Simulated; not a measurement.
**ThRhGe (BaPtSb type): a single-point run**

Aim: a sound single-point run of ThRhGe (BaPtSb type). The structure is shown as the input types it.

Computed with an electronic-structure code (DFT LDA, scalar-relativistic, plane waves, PAW, unless a step's input says otherwise).

### 1 The structure to begin with

Symmetry: P-6m2, No. 187, hexagonal system. The conventional cell has a = 4.348 Å, b = 4.348 Å, c = 3.662 Å, α = 90.00°, β = 90.00°, γ = 120.00°. Around Th (site symmetry -6m2) lie 6 Rh at 3.11 Å and 6 Ge at 3.11 Å. Rh (site symmetry -6m2) is surrounded by 3 Ge at 2.51 Å. Ge (site symmetry -6m2) has 3 Rh at 2.51 Å as nearest neighbours.

As a file:

```
CELL_PARAMETERS angstrom
4.34769 0.00000 0.00000
-2.17384 3.76521 0.00000
0.00000 0.00000 3.66207
ATOMIC_POSITIONS crystal
Th 0.00000 0.00000 0.00000
Rh 0.66667 0.33333 0.50000
Ge 0.33333 0.66667 0.50000
```

### 2 The run

Input file input.yaml:

```yaml
crystal:
  lattice:
    - [4.347689728419, 0.0, 0.0]
    - [-2.17384486421, 3.765209752584, 0.0]
    - [0.0, 0.0, 3.6620729283]
  atoms:
    - { symbol: Th, position: [0.0, 0.0, 0.0] }
    - { symbol: Rh, position: [0.6666666666667, 0.3333333333333, 0.5] }
    - { symbol: Ge, position: [0.3333333333333, 0.6666666666667, 0.5] }
basis:
  ecutwfc: 420
  ecutrho_ratio: 4
kpoints:
  mp_grid: { grid: [1, 1, 1] }
hamiltonian:
  xc: lda
scf:
  occupations: { method: gaussian, width: 0.05 }
  max_iter: 50
output:
  forces: true
  stress: true
```

Started as:

```
$ dft run input.yaml --threads 4 --pin off --max-ram 4096MiB --backend cpu --events-out ev --progress --plain --runs-dir out
```

Q: Will this input give a usable result? If not, why, and what should change?

This run ends as converged. That alone doesn't make the input a sound one.

The suspect setting: kpoints.mp_grid.grid is [1, 1, 1]. Band dispersion is ignored when only one k-point is used.

Run again and compare: set kpoints.mp_grid.grid to [8, 8, 8].

Run time: the run behind this (3 atoms in its input) took 0.82 s of wall time on 4 threads of Arm Neoverse N1, with a peak memory of 0.32 GiB. The host was shared, so the time is rough. The program was a development build.
